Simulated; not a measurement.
**NdN: what a guessed cell relaxes into**

Aim: relax a trial structure of NdN and see where it ends.

Method: DFT PBE, scalar-relativistic, plane waves, PAW; 4f electrons in the core of a trivalent norm-conserving potential.

## (1) The system as given

Symmetry: Fd-3m, No. 227, cubic system. Conventional cell: a = 6.924 Å, b = 6.924 Å, c = 6.924 Å, α = 90.00°, β = 90.00°, γ = 90.00°. Nd (site symmetry -43m) is surrounded by 4 Nd at 3.00 Å and 4 N at 3.00 Å. N (site symmetry -43m) has 4 Nd at 3.00 Å and 4 N at 3.00 Å in its first shell of neighbours.

As a file:

```
CELL_PARAMETERS angstrom
0.00000 3.46188 3.46188
3.46188 0.00000 3.46188
3.46188 3.46188 0.00000
ATOMIC_POSITIONS crystal
Nd 0.50000 0.50000 0.50000
Nd 0.75000 0.75000 0.75000
N 0.00000 0.00000 0.00000
N 0.25000 0.25000 0.25000
```

The cell is invented: species swapped into a database cell of NaIn (Fd-3m, No. 227), with N on the Na sites and Nd on the In sites. The dimensions are guesses.

## (2) Probe: one point on a coarse mesh

Contents of input.yaml:

```yaml
crystal:
  lattice:
    - [0.0, 3.46188165, 3.46188165]
    - [3.46188165, 0.0, 3.46188165]
    - [3.46188165, 3.46188165, 0.0]
  atoms:
    - { symbol: Nd, position: [0.5, 0.5, 0.5] }
    - { symbol: Nd, position: [0.75, 0.75, 0.75] }
    - { symbol: "N", position: [0.0, 0.0, 0.0] }
    - { symbol: "N", position: [0.25, 0.25, 0.25] }
basis:
  ecutwfc: 660
kpoints:
  mp_grid: { grid: [4, 4, 4] }
hamiltonian:
  xc: pbe
  pseudopotentials:
    kind: paw
    paw: { Nd: "pseudopotentials/pbe/nc/lanthanide_3plus/Nd.nc.paw" }
scf:
  occupations: { method: gaussian, width: 0.1 }
  lower_state_search: "off"
output:
  forces: true
  stress: true
  eigenvalues: true
```

The run is started by

```sh
$ dft run input.yaml --threads 1 --pin off --max-ram 2560MiB --backend cpu --events-out ev --progress --plain --runs-dir out
```

The program printed (excerpt; [...] marks lines left out):

```text
[...]
SCF converged after 12 iterations
Free energy (F): -2842.458778 eV
[...]
E sigma→0 (E₀):  -2842.453639 eV
Entropy (-TS):   -0.010277 eV (-2.569 meV/atom)
Fermi energy:    9.996305 eV
[...]
--- Forces (eV/Å), atoms counted from 1 ---
  atom   1  Nd     0.00000000     0.00000000     0.00000000
  atom   2  Nd     0.00000000    -0.00000000    -0.00000000
  atom   3  N     -0.00000000    -0.00000000    -0.00000000
  atom   4  N     -0.00000000    -0.00000000     0.00000000
[...]
--- Stress (GPa, compression-positive) ---
      -15.074210       0.000000       0.000000
        0.000000     -15.074210       0.000000
       -0.000000       0.000000     -15.074210
  P = ⅓ Tr σ = -15.0742 GPa (-150.742 kbar)
--- Band table (eV; the first three rows and the last of 8) ---
  k-point 0: bands = ["-29.0811", "-28.3779", "-10.5023", "-10.5023", "-10.5023", "-9.2270", "-9.2270", "-9.2270", "-2.5998", "-1.1852", "7.8343", "7.8343", "7.8343", "9.0329", "9.0329", "9.0329", "9.4002", "9.4002", "10.9511", "12.3578"]
[...]
```

Wall time 8.7 s (1 thread of Intel Xeon at 2.50GHz (Skylake/Cascade Lake), shared host); peak memory 0.37 GiB.

The probe gives pressure -15.1 GPa, largest force 0.00 eV/Å, gap on this mesh none (metal). A guess like this is first relaxed loosely on the coarse mesh.

## (3) Rough relaxation on the coarse mesh

input.yaml: that of step 2 with these lines changed.

```diff
@@ -26 +26,6 @@
   eigenvalues: true
+relax:
+  adjacent_minimum: "off"
+  f_tol: 0.04
+  max_steps: 70
+  cell: { stress_tol: 0.4 }
```

The run is started by

```sh
$ dft run input.yaml --threads 1 --pin off --max-ram 2560MiB --backend cpu --events-out ev --progress --plain --runs-dir out
```

The program printed:

```text
Warning: RAYON_NUM_THREADS=1 ignored (pool sized by the plan → 1); use --threads N
Nd: read from a norm-conserving record beside PAW files; such a site has no one-centre terms, and under a hybrid no exact exchange with its core (scaled_semilocal), whatever hamiltonian.pseudopotentials.frozen_core_exchange says
Engine: dft, x86_64-unknown-linux-gnu
Pseudopotentials: kind: paw
Pseudopotential: Nd, nc, valence charge 11, recommended cutoff 653.07327 eV (normal), <dir>
Pseudopotential: N, paw, valence charge 5, recommended cutoff 420 eV (normal), N.paw
Functional definition: PBE
  parameter kappa = 0.804
  parameter beta = 0.06672455060314922
  exchange = pbe_x(kappa = kappa, mu = beta*pi^2/3)
  correlation = pbe_c(beta = beta)
Crystal: 4 atoms, lattice volume = 82.979 Å³
Basis set: ecut = 660 eV, 3143 PW (Γ), exchange–correlation on 90×90×90 points (8 copies of the dense FFT grid, shifted against one another)
Bands: 20, of which v1, the nominal top of the filled ones, is band 16 counted from 1 (15 counted from 0)
Symmetry: 48 space group operations
Space group: Fd-3m (ITA 227), of the structure as read, at distance tolerance 4.4e-5 Å
k-points: 8 of 64
Non-local potential: Nd, projectors of the file, l = 0: 2, l = 1: 2, l = 2: 2, l = 3: 1
Non-local potential: N, projectors of the file, l = 0: 2, l = 1: 2, l = 2: 1
PAW form: soft (Blöchl's): semilocal exchange-correlation on the pseudo side does not see the compensation charge
PAW one-centre angular grid: N, 110 points (default); XC on 64 Gauss nodes
Initial density: superposition of atomic densities (chi_scale 0.1, normalization cell, long waves kept (reshape's long-wave potential 0.00 eV rms))
Initial wavefunctions: pseudopotential atomic-orbital guess
Functional: x = pbe(κ = 0.804, μ = 0.2195149727645171), c = pbe(β = 0.06672455060314922)
SCF iter   1: F=—  HF=-2846.696091 eV  |F-HF|=—  |Δ(HF+E_count)|=         —  Δρ=1.68e-1  dr2=4.61e1  ethr=3.10e-3  ⟨swp⟩=4.5  Hψ=622  notcnv=0
preconditioner: auto → none  [insulator: Δε(μ)=0.143 eV  Ē_g=4.793 eV  σ=0.100 eV  W_gap=0.58  n_scr=14 (ndim 8)  ℏωp=16.3 eV  f_vac=0.000  D(μ)=2.52/eV (n_scr^D=14)  ε∞_Penn≈12.6]
SCF iter   2: F=—  HF=-2847.690143 eV  |F-HF|=—  |Δ(HF+E_count)|=   9.94e-1  Δρ=1.27e-1  dr2=3.22e1  ethr=3.10e-3  ⟨swp⟩=4.0  Hψ=466  notcnv=0
SCF iter   3: F=—  HF=-2842.758407 eV  |F-HF|=—  |Δ(HF+E_count)|=    4.93e0  Δρ=3.23e-2  dr2=2.66e0  ethr=3.10e-3  ⟨swp⟩=3.5  Hψ=384  notcnv=0
SCF iter   4: F=—  HF=-2842.616699 eV  |F-HF|=—  |Δ(HF+E_count)|=   1.42e-1  Δρ=4.28e-2  dr2=2.51e0  ethr=3.10e-3  ⟨swp⟩=3.1  Hψ=305  notcnv=0
SCF iter   5: F=—  HF=-2842.502860 eV  |F-HF|=—  |Δ(HF+E_count)|=   1.14e-1  Δρ=1.73e-2  dr2=5.95e-1  ethr=3.10e-3  ⟨swp⟩=2.1  Hψ=228  notcnv=0
SCF iter   6: F=—  HF=-2842.528095 eV  |F-HF|=—  |Δ(HF+E_count)|=   2.52e-2  Δρ=1.67e-2  dr2=6.70e-1  ethr=1.86e-3  ⟨swp⟩=1.0  Hψ=160  notcnv=0
SCF iter   7: F=—  HF=-2842.458819 eV  |F-HF|=—  |Δ(HF+E_count)|=   6.93e-2  Δρ=1.44e-3  dr2=7.67e-4  ethr=1.86e-3  ⟨swp⟩=1.9  Hψ=171  notcnv=0
SCF iter   8: F=—  HF=-2842.458649 eV  |F-HF|=—  |Δ(HF+E_count)|=   1.70e-4  Δρ=6.18e-4  dr2=1.23e-4  ethr=2.40e-6  ⟨swp⟩=2.0  Hψ=305  notcnv=0
SCF iter   9: F=—  HF=-2842.458740 eV  |F-HF|=—  |Δ(HF+E_count)|=   9.14e-5  Δρ=4.66e-4  dr2=3.77e-4  ethr=3.85e-7  ⟨swp⟩=2.4  Hψ=300  notcnv=0  recentre
SCF iter  10: F=—  HF=-2842.458723 eV  |F-HF|=—  |Δ(HF+E_count)|=   1.65e-5  Δρ=1.32e-4  dr2=2.76e-5  ethr=3.85e-7  ⟨swp⟩=2.2  Hψ=226  notcnv=0
SCF iter  11: F=—  HF=-2842.458778 eV  |F-HF|=—  |Δ(HF+E_count)|=   5.41e-5  Δρ=3.01e-5  dr2=1.13e-6  ethr=8.61e-8  ⟨swp⟩=1.4  Hψ=177  notcnv=0
SCF iter  12: F=-2842.458778 eV  HF=-2842.458778 eV  |F-HF|=1.69e-8  |Δ(HF+E_count)|=   2.82e-8  Δρ=4.27e-6  dr2=2.36e-8  ethr=3.13e-10  ⟨swp⟩=4.1  Hψ=723  notcnv=0
SCF 1 converged in 12 iterations: F = -2842.458778 eV  dr2 = 2.36e-8
relax step   1: F+E_penalty+E_count = -2842.45877750 eV  Δ(F+E_penalty+E_count) = +0.000e0 eV  max|allowed force component| = 5.089e-17 eV/Å  Δτ_max = 0.0000 Å  P = -15.074 GPa  Ω = 82.979 Å³  (12 SCF iters, dr2 threshold 1.00e-7 eV, accepted)
Crystal: 4 atoms, lattice volume = 71.425 Å³
Basis set: ecut = 660 eV, 2733 PW (Γ), exchange–correlation on 90×90×90 points (8 copies of the dense FFT grid, shifted against one another)
Initial density: handed on by an earlier stage of this run
Initial wavefunctions: those handed on with the density
iter 1 solved again at ethr=1.32e-3 eV; its pass at ethr=3.10e-3 eV (dr2=4.23e-1 eV) is discarded
SCF iter   1: F=—  HF=-2843.428265 eV  |F-HF|=—  |Δ(HF+E_count)|=         —  Δρ=1.72e-2  dr2=4.23e-1  ethr=1.32e-3  ⟨swp⟩=1.0  Hψ=1082  notcnv=0
preconditioner: auto → none  [insulator: Δε(μ)=0.260 eV  Ē_g=12.393 eV  σ=0.100 eV  W_gap=0.93  n_scr=14 (ndim 8)  ℏωp=23.2 eV  f_vac=0.000  D(μ)=2.07/eV (n_scr^D=14)  ε∞_Penn≈4.5]
SCF iter   2: F=—  HF=-2843.395416 eV  |F-HF|=—  |Δ(HF+E_count)|=   3.28e-2  Δρ=7.33e-3  dr2=8.19e-2  ethr=1.32e-3  ⟨swp⟩=2.0  Hψ=224  notcnv=0
SCF iter   3: F=—  HF=-2843.384829 eV  |F-HF|=—  |Δ(HF+E_count)|=   1.06e-2  Δρ=1.95e-3  dr2=1.86e-3  ethr=2.56e-4  ⟨swp⟩=2.1  Hψ=253  notcnv=0
SCF iter   4: F=—  HF=-2843.384686 eV  |F-HF|=—  |Δ(HF+E_count)|=   1.43e-4  Δρ=3.59e-4  dr2=6.62e-5  ethr=5.81e-6  ⟨swp⟩=2.5  Hψ=288  notcnv=0
SCF iter   5: F=—  HF=-2843.384791 eV  |F-HF|=—  |Δ(HF+E_count)|=   1.05e-4  Δρ=1.31e-4  dr2=2.36e-5  ethr=2.07e-7  ⟨swp⟩=2.2  Hψ=233  notcnv=0
SCF iter   6: F=—  HF=-2843.384789 eV  |F-HF|=—  |Δ(HF+E_count)|=   1.74e-6  Δρ=4.77e-5  dr2=3.47e-6  ethr=7.38e-8  ⟨swp⟩=1.1  Hψ=161  notcnv=0
SCF iter   7: F=-2843.384789 eV  HF=-2843.384789 eV  |F-HF|=1.49e-8  |Δ(HF+E_count)|=   3.46e-7  Δρ=5.23e-6  dr2=2.13e-8  ethr=1.25e-9  ⟨swp⟩=3.4  Hψ=674  notcnv=0
SCF 2 converged in 7 iterations: F = -2843.384789 eV  dr2 = 2.13e-8
relax step   2: F+E_penalty+E_count = -2843.38478897 eV  Δ(F+E_penalty+E_count) = -9.260e-1 eV  max|allowed force component| = 8.327e-17 eV/Å  Δτ_max = 0.0000 Å  P = -9.338 GPa  Ω = 71.425 Å³  energy of the carried Pulay correction = +4.403e-4 eV  (7 SCF iters, dr2 threshold 4.00e-7 eV, accepted)
Crystal: 4 atoms, lattice volume = 60.997 Å³
Basis set: ecut = 660 eV, 2397 PW (Γ), exchange–correlation on 90×90×90 points (8 copies of the dense FFT grid, shifted against one another)
iter 1 solved again at ethr=5.86e-4 eV; its pass at ethr=3.10e-3 eV (dr2=1.88e-1 eV) is discarded
SCF iter   1: F=—  HF=-2843.591986 eV  |F-HF|=—  |Δ(HF+E_count)|=         —  Δρ=1.30e-2  dr2=1.87e-1  ethr=5.86e-4  ⟨swp⟩=1.4  Hψ=1107  notcnv=0
preconditioner: auto → none  [insulator: Δε(μ)=0.407 eV  Ē_g=12.935 eV  σ=0.100 eV  W_gap=0.91  n_scr=14 (ndim 8)  ℏωp=25.2 eV  f_vac=0.000  D(μ)=1.68/eV (n_scr^D=14)  ε∞_Penn≈4.8]
SCF iter   2: F=—  HF=-2843.567265 eV  |F-HF|=—  |Δ(HF+E_count)|=   2.47e-2  Δρ=5.19e-3  dr2=2.16e-2  ethr=5.85e-4  ⟨swp⟩=2.0  Hψ=197  notcnv=0
SCF iter   3: F=—  HF=-2843.563970 eV  |F-HF|=—  |Δ(HF+E_count)|=   3.29e-3  Δρ=1.71e-3  dr2=1.17e-3  ethr=6.76e-5  ⟨swp⟩=1.8  Hψ=221  notcnv=0
SCF iter   4: F=—  HF=-2843.563829 eV  |F-HF|=—  |Δ(HF+E_count)|=   1.41e-4  Δρ=3.20e-4  dr2=3.65e-5  ethr=3.65e-6  ⟨swp⟩=2.5  Hψ=293  notcnv=0
SCF iter   5: F=—  HF=-2843.563891 eV  |F-HF|=—  |Δ(HF+E_count)|=   6.19e-5  Δρ=4.26e-5  dr2=8.97e-7  ethr=1.14e-7  ⟨swp⟩=2.4  Hψ=285  notcnv=0
SCF iter   6: F=-2843.563891 eV  HF=-2843.563892 eV  |F-HF|=5.84e-8  |Δ(HF+E_count)|=   3.27e-7  Δρ=8.80e-6  dr2=7.34e-8  ethr=1.25e-9  ⟨swp⟩=5.6  Hψ=811  notcnv=0
SCF 3 converged in 6 iterations: F = -2843.563891 eV  dr2 = 7.34e-8
relax step   3: F+E_penalty+E_count = -2843.56389147 eV  Δ(F+E_penalty+E_count) = -1.791e-1 eV  max|allowed force component| = 9.599e-17 eV/Å  Δτ_max = 0.0000 Å  P = +6.517 GPa  Ω = 60.997 Å³  energy of the carried Pulay correction = +8.986e-4 eV  (6 SCF iters, dr2 threshold 4.00e-7 eV, accepted)
Crystal: 4 atoms, lattice volume = 64.304 Å³
Basis set: ecut = 660 eV, 2445 PW (Γ), exchange–correlation on 90×90×90 points (8 copies of the dense FFT grid, shifted against one another)
iter 1 solved again at ethr=5.40e-5 eV; its pass at ethr=3.10e-3 eV (dr2=1.73e-2 eV) is discarded
SCF iter   1: F=—  HF=-2843.626092 eV  |F-HF|=—  |Δ(HF+E_count)|=         —  Δρ=3.90e-3  dr2=1.72e-2  ethr=5.40e-5  ⟨swp⟩=2.0  Hψ=1015  notcnv=0
preconditioner: auto → none  [insulator: Δε(μ)=0.370 eV  Ē_g=12.778 eV  σ=0.100 eV  W_gap=0.92  n_scr=14 (ndim 8)  ℏωp=24.5 eV  f_vac=0.000  D(μ)=1.76/eV (n_scr^D=14)  ε∞_Penn≈4.7]
SCF iter   2: F=—  HF=-2843.623819 eV  |F-HF|=—  |Δ(HF+E_count)|=   2.27e-3  Δρ=1.82e-3  dr2=2.70e-3  ethr=5.38e-5  ⟨swp⟩=1.9  Hψ=191  notcnv=0
SCF iter   3: F=—  HF=-2843.623499 eV  |F-HF|=—  |Δ(HF+E_count)|=   3.21e-4  Δρ=6.41e-4  dr2=1.82e-4  ethr=8.45e-6  ⟨swp⟩=1.9  Hψ=184  notcnv=0
SCF iter   4: F=—  HF=-2843.623558 eV  |F-HF|=—  |Δ(HF+E_count)|=   5.91e-5  Δρ=8.76e-5  dr2=2.64e-6  ethr=5.67e-7  ⟨swp⟩=2.0  Hψ=280  notcnv=0
SCF iter   5: F=—  HF=-2843.623559 eV  |F-HF|=—  |Δ(HF+E_count)|=   1.41e-6  Δρ=5.22e-5  dr2=2.20e-6  ethr=8.26e-9  ⟨swp⟩=2.1  Hψ=283  notcnv=0
SCF iter   6: F=-2843.623559 eV  HF=-2843.623559 eV  |F-HF|=2.02e-7  |Δ(HF+E_count)|=   2.75e-7  Δρ=1.72e-5  dr2=2.32e-7  ethr=1.25e-9  ⟨swp⟩=3.4  Hψ=647  notcnv=0
SCF 4 converged in 6 iterations: F = -2843.623559 eV  dr2 = 2.32e-7
relax step   4: F+E_penalty+E_count = -2843.62355863 eV  Δ(F+E_penalty+E_count) = -5.967e-2 eV  max|allowed force component| = 1.168e-16 eV/Å  Δτ_max = 0.0000 Å  P = -0.355 GPa  Ω = 64.304 Å³  energy of the carried Pulay correction = +7.462e-4 eV  (6 SCF iters, dr2 threshold 4.00e-7 eV, accepted)
Basis set: ecut = 660 eV, 2445 PW (Γ), exchange–correlation on 80×80×80 points (8 copies of the dense FFT grid, shifted against one another)
Initial wavefunctions: pseudopotential atomic-orbital guess (no wavefunctions were taken with the density)
iter 1 solved again at ethr=1.44e-7 eV; its pass at ethr=3.10e-3 eV (dr2=4.62e-5 eV) is discarded
SCF iter   1: F=—  HF=-2843.622600 eV  |F-HF|=—  |Δ(HF+E_count)|=         —  Δρ=1.32e-4  dr2=7.83e-7  ethr=1.44e-7  ⟨swp⟩=4.1  Hψ=1193  notcnv=0
preconditioner: auto → none  [insulator: Δε(μ)=0.382 eV  Ē_g=12.769 eV  σ=0.100 eV  W_gap=0.92  n_scr=14 (ndim 8)  ℏωp=24.5 eV  f_vac=0.000  D(μ)=1.73/eV (n_scr^D=14)  ε∞_Penn≈4.7]
SCF iter   2: F=—  HF=-2843.622599 eV  |F-HF|=—  |Δ(HF+E_count)|=   1.22e-6  Δρ=6.59e-5  dr2=1.52e-7  ethr=2.45e-9  ⟨swp⟩=2.2  Hψ=279  notcnv=0
SCF iter   3: F=—  HF=-2843.622600 eV  |F-HF|=—  |Δ(HF+E_count)|=   1.50e-6  Δρ=1.61e-5  dr2=1.09e-7  ethr=4.74e-10  ⟨swp⟩=2.0  Hψ=289  notcnv=0
iter 4 did not close the SCF: its close was put off for the readings that it lacked (scf_convergence_deferred on its scf_iter line)
SCF iter   4: F=-2843.622600 eV  HF=-2843.622600 eV  |F-HF|=5.96e-10  |Δ(HF+E_count)|=   5.79e-8  Δρ=1.36e-6  dr2=3.14e-10  ethr=3.39e-10  ⟨swp⟩=2.1  Hψ=196  notcnv=0
iter 5 did not close the SCF: its close was put off for the readings that it lacked (scf_convergence_deferred on its scf_iter line)
SCF iter   5: F=-2843.622600 eV  HF=-2843.622600 eV  |F-HF|=1.91e-11  |Δ(HF+E_count)|=  5.42e-10  Δρ=2.68e-7  dr2=3.84e-11  ethr=1.00e-12  ⟨swp⟩=2.0  Hψ=289  notcnv=0
SCF iter   6: F=-2843.622600 eV  HF=-2843.622600 eV  |F-HF|=2.73e-12  |Δ(HF+E_count)|=  1.36e-12  Δρ=7.51e-8  dr2=8.82e-13  ethr=1.00e-12  ⟨swp⟩=2.6  Hψ=489  notcnv=0
SCF 5 converged in 6 iterations: F = -2843.622600 eV  dr2 = 8.82e-13
relax step   5: F+E_penalty+E_count = -2843.62260044 eV  Δ(F+E_penalty+E_count) = +9.582e-4 eV  max|allowed force component| = 1.145e-16 eV/Å  Δτ_max = 0.0000 Å  P = -0.356 GPa  Ω = 64.304 Å³  stress off target by 3.56e-1 GPa  SCF on the basis re-selected at this cell (its energy is not comparable with the rows above)  (6 SCF iters)
basis re-selected at this cell: Δ(F+E_penalty+E_count) = +9.582e-4 eV, ΔP = -0.001 GPa vs the last step (what re-selecting the basis moved, of the pressure what is left beyond the Pulay correction that the steps carried, after the strain that the cell walked since its last selection, with what the two solves' SCF thresholds leave and, on support functions, any second-order correction that the steps lacked; it is no measure of the basis error at this ecutwfc). The dense FFT grid was sized anew with the basis: this SCF ran on 40×40×40 points, the steps before it on 45×45×45, so part of this shift can come from that change (see relax.cell in the input reference). This SCF's stress stands 3.56e-1 GPa from its target on what of the cell is left free (relax.cell.stress_tol is 4.00e-1 GPa) and its largest allowed force component is 1.14e-16 eV/Å (relax.f_tol is 4.00e-2 eV/Å): within both
SCF converged after 6 iterations
Free energy (F): -2843.622600 eV
Harris-Foulkes:  -2843.622600 eV  (|F-HF|=2.73e-12)
Internal energy: -2843.613928 eV  (E = F + TS)
E sigma→0 (E₀):  -2843.618264 eV
Entropy (-TS):   -0.008673 eV (-2.168 meV/atom)
Fermi energy:    13.560654 eV
--- Per-component energies (eV) ---
  E_band       = -24.848012
  E_kinetic    = 737.413462
  E_local      = -878.304858  (includes V_loc(G=0)·N_el)
  E_nonlocal   = 197.366609
  E_hartree    = 234.008838
  E_xc         = -630.456318
  E_vxc        = -514.412114  (∫ρ·V_xc dr)
  E_paw        = -251.739848  (= ΣΔE_a)
  E_vpaw       = -34.928805  (= ΣTr[D̂ρ^β])
  E_aug_tail   = 0.000007  (compensation charges beyond the density's cutoff)
  E_ewald      = -2251.901821
  E_smearing   = -0.008673  (= −TS)
  E_closure    = -0.000000  (closes the sum)
  Σ components = -2843.622600   (vs F -2843.622600, Δ=0.00e0)
--- Forces (eV/Å), atoms counted from 1 ---
  atom   1  Nd    -0.00000000     0.00000000     0.00000000
  atom   2  Nd     0.00000000     0.00000000    -0.00000000
  atom   3  N      0.00000000     0.00000000     0.00000000
  atom   4  N     -0.00000000     0.00000000    -0.00000000
  max |Σ_I F_I| component: 5.09e-17 eV/Å
--- Stress (GPa, compression-positive) ---
       -0.356498       0.000000       0.000000
        0.000000      -0.356498      -0.000000
        0.000000      -0.000000      -0.356498
  P = ⅓ Tr σ = -0.3565 GPa (-3.565 kbar)
--- Band table (eV; the first three rows and the last of 8) ---
  k-point 0: bands = ["-25.4682", "-23.9069", "-7.0553", "-7.0553", "-7.0553", "-4.9241", "-4.9241", "-4.9241", "0.2089", "2.5060", "10.6979", "10.6979", "10.6979", "12.5426", "12.5426", "12.6080", "12.6080", "12.6080", "17.0424", "17.2947"]
  k-point 1: bands = ["-25.3202", "-24.0899", "-7.2061", "-7.2061", "-7.1072", "-4.8805", "-4.7224", "-4.7224", "0.6848", "2.2020", "10.1109", "10.1109", "10.8681", "12.3953", "12.3953", "12.5195", "14.3978", "14.3978", "15.9589", "16.8130"]
  k-point 2: bands = ["-25.1093", "-24.3353", "-7.3353", "-7.3353", "-7.2162", "-4.6969", "-4.5431", "-4.5431", "1.1459", "1.7745", "10.0156", "10.0156", "10.8237", "11.9932", "11.9932", "13.4610", "15.0294", "16.4474", "16.4474", "16.4922"]
  k-point 7: bands = ["-24.7336", "-24.7336", "-7.6866", "-7.6866", "-5.9063", "-5.9063", "-4.1953", "-4.1953", "1.4079", "1.4079", "10.6391", "10.6391", "11.7786", "11.7786", "12.9299", "12.9299", "14.8731", "14.8731", "16.2712", "16.2712"]
--- Relaxed structure (4 steps of the walk, 4 accepted, 1 SCFs on fresh bases) ---
  F+E_penalty+E_count = -2843.62260044 eV   max|allowed force component| = 1.145e-16 eV/Å   (the final SCF, on the basis selected at the relaxed cell)
  cell:  # Å, volume = 64.3035 Å³
    - [-1.4394426365655851e-33, 3.1798133808349878, 3.1798133808349878]
    - [3.1798133808349878, -1.4649190867316731e-34, 3.1798133808349878]
    - [3.1798133808349878, 3.1798133808349878, -9.490130411268036e-34]
  atoms:
    - { symbol: Nd, position: [0.49999999999999994, 0.49999999999999994, 0.49999999999999994] }
    - { symbol: Nd, position: [0.7499999999999999, 0.7499999999999999, 0.7499999999999999] }
    - { symbol: N, position: [1.65013991158135e-34, -1.8326839228712972e-34, -2.780174267185786e-34] }
    - { symbol: N, position: [0.24999999999999997, 0.24999999999999997, 0.24999999999999997] }
```

It took 34 s on 1 thread of Intel Xeon at 2.50GHz (Skylake/Cascade Lake), shared host; peak memory 0.38 GiB.

The steps of the relaxation:

| step | energy from step 1 (eV/cell) | largest force component (eV/Å) | pressure (GPa) | volume (Å³) |
| --- | --- | --- | --- | --- |
| 1 | 0.0000 | 0.0000 | -15.07 | 82.98 |
| 2 | -0.9260 | 0.0000 | -9.34 | 71.43 |
| 3 | -1.1051 | 0.0000 | 6.52 | 61.00 |
| 4 | -1.1648 | 0.0000 | -0.36 | 64.30 |
| 5 | -1.1638 | 0.0000 | -0.36 | 64.30 |

Step 1 is the start. Step 5 repeats the geometry before it on a plane-wave basis chosen anew for that cell, so its energy need not be comparable with the rows above.

Lengths and angles in the start's conventional setting:

|  | before | after | change |
| --- | --- | --- | --- |
| a (Å) | 6.924 | 6.360 | -8.1 % |
| b (Å) | 6.924 | 6.360 | -8.1 % |
| c (Å) | 6.924 | 6.360 | -8.1 % |
| volume (Å³/atom) | 20.74 | 16.08 | -22.5 % |
| shortest distance (Å) | 2.998 | 2.754 | -8.1 % |
| space group (0.01 Å) | Fd-3m | Fd-3m | same |

Forces and stress were held to the start's 48 operations: a distortion of lower symmetry was not tested.

(Continued in part 2 of 3.)
